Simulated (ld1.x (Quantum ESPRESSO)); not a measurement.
# A TM potential for protactinium, from input to tests, part 2 of 2

Do these settings give a usable potential? It is generated, then checked for transferability, scattering, ghosts and hardness.

ld1.x (Quantum ESPRESSO) 7.5; PBEsol, scalar-relativistic. Step numbers count through all parts.

### 3 Transferability test

Pa.test.in

```
 &input
   title='Pa', zed=91., rel=1, dft='PBESOL', iswitch=2,
   config='[Rn] 5f1.5 6d1.5 7s2 7p0'
 /
 &test
   file_pseudo='Pa.UPF', nconf=8,
   configts(1)='5f1.5 6d1.5 7s2 7p0',
   configts(2)='5f2 6d1 7s2 7p0',
   configts(3)='5f2 6d1 7s1 7p0',
   configts(4)='5f2 6d1 7s0 7p0',
   configts(5)='5f3 6d1 7s0 7p0',
   configts(6)='5f1 6d2 7s1 7p0',
   configts(7)='5f2 6d1.5 7s1.5 7p0',
   configts(8)='5f2 6d2 7s1 7p0'
 /
```

The run is started by

```console
$ ld1.x < Pa.test.in > Pa.test.out
```

Pa.test.out, the pseudopotential blocks, each with the warnings that came before it:

```text
     Warning: convergence not achieved
     ---------------------- Testing the pseudopotential ----------------------

     Pa
     scalar relativistic calculation

     atomic number is 91.00   valence charge is  5.00
     dft =PBESOL   lsd =0 sic =0 latt =0  beta=0.20 tr2=1.0E-14
     mesh =1291 r(mesh) = 100.90107 xmin = -7.00 dx = 0.01250

     n l     nl             e AE (Ry)        e PS (Ry)    De AE-PS (Ry)
     4 3     5F   1( 1.50)       -0.27308       -0.27289       -0.00019
     3 2     6D   1( 1.50)       -0.20251       -0.20251        0.00000
     1 0     7S   1( 2.00)       -0.32149       -0.32149        0.00000
     2 1     7P   1( 0.00)       -0.08686       -0.08686       -0.00000

     eps = 1.4E-09  iter =201

     Etot =  -54398.412109 Ry,  -27199.206055 Ha, -740128.101535 eV
     Etotps =    -8.255912 Ry,      -4.127956 Ha,    -112.327406 eV

     Ekin =      17.760555 Ry,       8.880278 Ha,     241.644665 eV
     Encl =     -12.429393 Ry,      -6.214697 Ha,    -169.110512 eV
     Ehrt =       7.547254 Ry,       3.773627 Ha,     102.685629 eV
     Ecxc =      -2.152430 Ry,      -1.076215 Ha,     -29.285299 eV
     Epseu=     -18.981899 Ry,      -9.490949 Ha,    -258.261889 eV

     ---------------------- End of pseudopotential test ----------------------

     Warning: convergence not achieved
     ---------------------- Testing the pseudopotential ----------------------

     Pa
     scalar relativistic calculation

     atomic number is 91.00   valence charge is  5.00
     dft =PBESOL   lsd =0 sic =0 latt =0  beta=0.20 tr2=1.0E-14
     mesh =1291 r(mesh) = 100.90107 xmin = -7.00 dx = 0.01250

     n l     nl             e AE (Ry)        e PS (Ry)    De AE-PS (Ry)
     4 3     5F   1( 2.00)       -0.17435       -0.15508       -0.01927  !
     3 2     6D   1( 1.00)       -0.17537       -0.16736       -0.00801  !
     1 0     7S   1( 2.00)       -0.30823       -0.30957        0.00134
     2 1     7P   1( 0.00)       -0.08391       -0.08680        0.00290

     eps = 8.4E-10  iter =201

     Etot =  -54398.430886 Ry,  -27199.215443 Ha, -740128.357012 eV
     Etotps =    -8.270453 Ry,      -4.135227 Ha,    -112.525248 eV
     dEtot_ae =      -0.018777 Ry
     dEtot_ps =      -0.014541 Ry,   Delta E=      -0.004236 Ry

     Ekin =      21.539673 Ry,      10.769836 Ha,     293.062179 eV
     Encl =     -12.075618 Ry,      -6.037809 Ha,    -164.297158 eV
     Ehrt =       7.850257 Ry,       3.925129 Ha,     106.808188 eV
     Ecxc =      -2.252229 Ry,      -1.126115 Ha,     -30.643137 eV
     Epseu=     -23.332536 Ry,     -11.666268 Ha,    -317.455319 eV

     ---------------------- End of pseudopotential test ----------------------

     Warning: convergence not achieved
     ---------------------- Testing the pseudopotential ----------------------

     Pa
     scalar relativistic calculation

     atomic number is 91.00   valence charge is  5.00
     dft =PBESOL   lsd =0 sic =0 latt =0  beta=0.20 tr2=1.0E-14
     mesh =1291 r(mesh) = 100.90107 xmin = -7.00 dx = 0.01250

     n l     nl             e AE (Ry)        e PS (Ry)    De AE-PS (Ry)
     4 3     5F   1( 2.00)       -0.60999       -0.58651       -0.02347  !
     3 2     6D   1( 1.00)       -0.57653       -0.56476       -0.01177  !
     1 0     7S   1( 1.00)       -0.67310       -0.67367        0.00056
     2 1     7P   1( 0.00)       -0.38654       -0.39054        0.00399

     eps = 1.2E-10  iter =201

     Etot =  -54397.943764 Ry,  -27198.971882 Ha, -740121.729375 eV
     Etotps =    -7.781970 Ry,      -3.890985 Ha,    -105.879101 eV
     dEtot_ae =       0.468345 Ry
     dEtot_ps =       0.473942 Ry,   Delta E=      -0.005597 Ry

     Ekin =      21.833837 Ry,      10.916918 Ha,     297.064480 eV
     Encl =      -9.793890 Ry,      -4.896945 Ha,    -133.252662 eV
     Ehrt =       5.958653 Ry,       2.979326 Ha,      81.071597 eV
     Ecxc =      -1.961494 Ry,      -0.980747 Ha,     -26.687487 eV
     Epseu=     -23.819075 Ry,     -11.909538 Ha,    -324.075030 eV

     ---------------------- End of pseudopotential test ----------------------

     ---------------------- Testing the pseudopotential ----------------------

     Pa
     scalar relativistic calculation

     atomic number is 91.00   valence charge is  5.00
     dft =PBESOL   lsd =0 sic =0 latt =0  beta=0.20 tr2=1.0E-14
     mesh =1291 r(mesh) = 100.90107 xmin = -7.00 dx = 0.01250

     n l     nl             e AE (Ry)        e PS (Ry)    De AE-PS (Ry)
     4 3     5F   1( 2.00)       -1.10992       -1.08265       -0.02726  !
     3 2     6D   1( 1.00)       -1.02719       -1.00214       -0.02504  !
     1 0     7S   1( 0.00)       -1.06861       -1.05133       -0.01727  !
     2 1     7P   1( 0.00)       -0.72292       -0.71549       -0.00742  !

     eps = 8.8E-15  iter =  8

     Etot =  -54397.075602 Ry,  -27198.537801 Ha, -740109.917429 eV
     Etotps =    -6.918148 Ry,      -3.459074 Ha,     -94.126198 eV
     dEtot_ae =       1.336507 Ry
     dEtot_ps =       1.337764 Ry,   Delta E=      -0.001257 Ry

     Ekin =      22.165796 Ry,      11.082898 Ha,     301.581021 eV
     Encl =      -7.210679 Ry,      -3.605339 Ha,     -98.106279 eV
     Ehrt =       4.249027 Ry,       2.124513 Ha,      57.810954 eV
     Ecxc =      -1.675103 Ry,      -0.837551 Ha,     -22.790937 eV
     Epseu=     -24.447189 Ry,     -12.223595 Ha,    -332.620957 eV

     ---------------------- End of pseudopotential test ----------------------

     ---------------------- Testing the pseudopotential ----------------------

     Pa
     scalar relativistic calculation

     atomic number is 91.00   valence charge is  5.00
     dft =PBESOL   lsd =0 sic =0 latt =0  beta=0.20 tr2=1.0E-14
     mesh =1291 r(mesh) = 100.90107 xmin = -7.00 dx = 0.01250

     n l     nl             e AE (Ry)        e PS (Ry)    De AE-PS (Ry)
     4 3     5F   1( 3.00)       -0.35469       -0.28656       -0.06813  !
     3 2     6D   1( 1.00)       -0.45804       -0.44151       -0.01653  !
     1 0     7S   1( 0.00)       -0.58907       -0.59548        0.00641  !
     2 1     7P   1( 0.00)       -0.33548       -0.34938        0.01390  !

     eps = 1.5E-16  iter = 12

     Etot =  -54397.792250 Ry,  -27198.896125 Ha, -740119.667925 eV
     Etotps =    -7.573391 Ry,      -3.786696 Ha,    -103.041238 eV
     dEtot_ae =       0.619859 Ry
     dEtot_ps =       0.682521 Ry,   Delta E=      -0.062662 Ry

     Ekin =      28.441251 Ry,      14.220626 Ha,     386.962939 eV
     Encl =      -9.426369 Ry,      -4.713185 Ha,    -128.252286 eV
     Ehrt =       6.950472 Ry,       3.475236 Ha,      94.565992 eV
     Ecxc =      -2.267229 Ry,      -1.133615 Ha,     -30.847222 eV
     Epseu=     -31.271517 Ry,     -15.635758 Ha,    -425.470660 eV

     ---------------------- End of pseudopotential test ----------------------

     Warning: convergence not achieved
     ---------------------- Testing the pseudopotential ----------------------

     Pa
     scalar relativistic calculation

     atomic number is 91.00   valence charge is  5.00
     dft =PBESOL   lsd =0 sic =0 latt =0  beta=0.20 tr2=1.0E-14
     mesh =1291 r(mesh) = 100.90107 xmin = -7.00 dx = 0.01250

     n l     nl             e AE (Ry)        e PS (Ry)    De AE-PS (Ry)
     4 3     5F   1( 1.00)       -0.82833       -0.83769        0.00936  !
     3 2     6D   1( 2.00)       -0.64884       -0.66092        0.01208  !
     1 0     7S   1( 1.00)       -0.71312       -0.71436        0.00124
     2 1     7P   1( 0.00)       -0.40579       -0.40493       -0.00087

     eps = 3.7E-11  iter =201

     Etot =  -54397.835643 Ry,  -27198.917822 Ha, -740120.258315 eV
     Etotps =    -7.680968 Ry,      -3.840484 Ha,    -104.504891 eV
     dEtot_ae =       0.576466 Ry
     dEtot_ps =       0.574944 Ry,   Delta E=       0.001522 Ry

     Ekin =      13.823552 Ry,       6.911776 Ha,     188.079010 eV
     Encl =     -10.480429 Ry,      -5.240215 Ha,    -142.593501 eV
     Ehrt =       5.333089 Ry,       2.666545 Ha,      72.560374 eV
     Ecxc =      -1.752669 Ry,      -0.876334 Ha,     -23.846276 eV
     Epseu=     -14.604511 Ry,      -7.302256 Ha,    -198.704498 eV

     ---------------------- End of pseudopotential test ----------------------

     Warning: convergence not achieved
     ---------------------- Testing the pseudopotential ----------------------

     Pa
     scalar relativistic calculation

     atomic number is 91.00   valence charge is  5.00
     dft =PBESOL   lsd =0 sic =0 latt =0  beta=0.20 tr2=1.0E-14
     mesh =1291 r(mesh) = 100.90107 xmin = -7.00 dx = 0.01250

     n l     nl             e AE (Ry)        e PS (Ry)    De AE-PS (Ry)
     4 3     5F   1( 2.00)       -0.14437       -0.11943       -0.02495  !
     3 2     6D   1( 1.50)       -0.15770       -0.15199       -0.00571  !
     1 0     7S   1( 1.50)       -0.29575       -0.29857        0.00282
     2 1     7P   1( 0.00)       -0.07871       -0.08245        0.00375

     eps = 7.1E-09  iter =201

     Etot =  -54398.363214 Ry,  -27199.181607 Ha, -740127.436280 eV
     Etotps =    -8.198228 Ry,      -4.099114 Ha,    -111.542579 eV
     dEtot_ae =       0.048895 Ry
     dEtot_ps =       0.057684 Ry,   Delta E=      -0.008788 Ry

     Ekin =      21.769588 Ry,      10.884794 Ha,     296.190327 eV
     Encl =     -12.119408 Ry,      -6.059704 Ha,    -164.892950 eV
     Ehrt =       7.968078 Ry,       3.984039 Ha,     108.411218 eV
     Ecxc =      -2.274793 Ry,      -1.137397 Ha,     -30.950136 eV
     Epseu=     -23.541692 Ry,     -11.770846 Ha,    -320.301038 eV

     ---------------------- End of pseudopotential test ----------------------

     Warning: convergence not achieved
     ---------------------- Testing the pseudopotential ----------------------

     Pa
     scalar relativistic calculation

     atomic number is 91.00   valence charge is  5.00
     dft =PBESOL   lsd =0 sic =0 latt =0  beta=0.20 tr2=1.0E-14
     mesh =1291 r(mesh) = 100.90107 xmin = -7.00 dx = 0.01250

     n l     nl             e AE (Ry)        e PS (Ry)    De AE-PS (Ry)
     4 3     5F   1( 2.00)       -0.11767       -0.08784       -0.02983  !
     3 2     6D   1( 2.00)       -0.14210       -0.13849       -0.00360
     1 0     7S   1( 1.00)       -0.28458       -0.28881        0.00423
     2 1     7P   1( 0.00)       -0.07442       -0.07903        0.00461

     eps = 1.4E-09  iter =201

     Etot =  -54398.293132 Ry,  -27199.146566 Ha, -740126.482762 eV
     Etotps =    -8.123976 Ry,      -4.061988 Ha,    -110.532326 eV
     dEtot_ae =       0.118978 Ry
     dEtot_ps =       0.131936 Ry,   Delta E=      -0.012958 Ry

     Ekin =      21.974342 Ry,      10.987171 Ha,     298.976154 eV
     Encl =     -12.156801 Ry,      -6.078400 Ha,    -165.401703 eV
     Ehrt =       8.074362 Ry,       4.037181 Ha,     109.857295 eV
     Ecxc =      -2.296258 Ry,      -1.148129 Ha,     -31.242176 eV
     Epseu=     -23.719622 Ry,     -11.859811 Ha,    -322.721896 eV

     ---------------------- End of pseudopotential test ----------------------
```

Excitation and ionisation energies from 5f1.5 6d1.5 7s2 7p0, with the error of the potential. A star marks tests that logged a warning. The frozen-core shift comes from a second all-electron run, not shown, with the core orbitals held at their reference shape; it is that run's ΔE less the relaxed one.

```csv
valence configuration,charge,ΔE all-electron (eV),error AE − PS (meV),frozen-core shift (meV)
5f2 6d1 7s2 7p0 *,0,-0.255,-58,+102
5f2 6d1 7s1 7p0 *,+1,6.372,-76,+96
5f2 6d1 7s0 7p0,+2,18.184,-17,+96
5f3 6d1 7s0 7p0,+1,8.434,-853,+679
5f1 6d2 7s1 7p0 *,+1,7.843,+21,+99
5f2 6d1.5 7s1.5 7p0 *,0,0.665,-120,+122
5f2 6d2 7s1 7p0 *,0,1.619,-176,+143
```

### 4 Does it scatter like the atom?

Taken from the files of the generation run. The phase is arctan(r·u′/u) with u = r·R, unwrapped, with energies in Ry. A pole is an energy at which the radial function vanishes at the test radius. The pseudo phase is shifted by a multiple of π to meet the all-electron one at the reference energy. Levels narrower than the energy grid can be missing from the poles. The last column is the largest difference on the grid between −1 and +1 Ry.

| channel | radius (bohr) | reference (Ry) | poles AE | poles PS | window around the reference with phases within 0.05 rad (Ry) | largest difference near zero (rad) |
| --- | --- | --- | --- | --- | --- | --- |
| s | 4.04 | -0.32 | 0.51, 4.51 | 0.47, 2.99 | below 1.1 | 0.026 |
| p | 4.04 | -0.09 | -1.69, 1.47 | 1.08 | -1.5 to 0.2 | 0.074 |
| d | 4.04 | -0.20 | 0.10, 3.07 | 0.10, 3.65 | below 0.8 | 0.056 |
| f | 4.04 | -0.27 | -0.24, 2.01 | -0.24, 2.88 | below 0.3 | 0.820 |

Phases (rad) along the scan:

```tsv
E (Ry)	f AE	f PS	p AE	p PS
-2.00	1.406	1.407	1.344	-1.761
-1.52	1.386	1.387	-1.743	-1.793
-1.04	1.353	1.356	-1.828	-1.847
-0.56	1.282	1.289	-1.952	-1.962
-0.08	-1.827	-1.812	-2.411	-2.411
0.40	-2.082	-2.000	-4.139	-4.213
0.88	-3.408	-2.587	-4.568	-4.640
1.36	-4.477	-4.119	-4.693	-4.793
1.84	-4.673	-4.513	-4.769	-4.965
2.32	-4.775	-4.638	-4.845	-5.622
2.80	-4.888	-4.704	-4.978	-7.347
3.28	-5.218	-4.753	-5.564	-7.645
3.76	-7.236	-4.802	-7.376	-7.739
4.24	-7.672	-4.867	-7.672	-7.788
4.72	-7.775	-4.999	-7.763	-7.820
```

### 5 Plane-wave convergence, by spherical Bessel functions

This step uses the generator's waves and projectors in a separate script. Basis: spherical Bessel functions vanishing at 20 bohr, q² up to the cutoff; potential fixed at the reference.

All-electron valence levels (Ry): 7p -0.0869, 6d -0.2025, 5f -0.2731, 7s -0.3215. The lowest levels of each channel (Ry) by cutoff; the last column sums, over occupied levels, occupation times the distance from the level at 400 Ry. A positive value at high cutoff is not a bound level.

```tsv
cutoff (Ry)	p #1	d #1	f #1	s #1	Σ f·Δε (mRy)
8	-0.0866	-0.1984	0.0962	-0.3211	560.8
21	-0.0868	-0.2025	0.0962	-0.3215	553.8
40	-0.0868	-0.2025	0.0959	-0.3215	553.4
70	-0.0868	-0.2025	-0.1223	-0.3215	226.0
110	-0.0868	-0.2025	-0.2640	-0.3215	13.5
120	-0.0868	-0.2025	-0.2690	-0.3215	6.1
160	-0.0868	-0.2025	-0.2729	-0.3215	0.1
200	-0.0868	-0.2025	-0.2730	-0.3215	0.1
400	-0.0868	-0.2025	-0.2730	-0.3215	0.0
```

The sum stays within 10 mRy from 120 Ry and within 1 mRy from 160 Ry. The sum leaves out empty levels, which can need more. Ghost test: no level below the all-electron spectrum of its channel (p, d, f, s tested).

### 6 Summary of results

What follows sums up all 2 parts.

```
                                                quantity                          value
               cutoffs for 10 and 1 mRy, occupied levels              120 Ry and 160 Ry
                                            bound ghosts                     none found
                            largest test error (AE − PS)  -853 meV, for 5f3 6d1 7s0 7p0
largest phase difference near zero energy, channels read                      0.820 rad
```

What this shows: By total energies transferability is poor: the largest error is 853 meV on 8.4 eV, for 5f3 6d1 7s0 7p0. Freezing the core accounts for most of it. It counts as hard, with 120 Ry needed at the looser tolerance. The slowest occupied level is 5f: taken alone it needs 140 Ry to come within 1 mRy, against 10 Ry for 6d. No bound ghost shows below the valence levels. Near zero energy the largest phase difference among the channels read is 0.82 rad, in the f channel. These are tests on the free atom; a crystal test is still owed.

Time and hardware: the calculation behind this took 5.8 s of wall time on one thread of Arm Neoverse V2. The machine was shared with other jobs, which can slow a run.
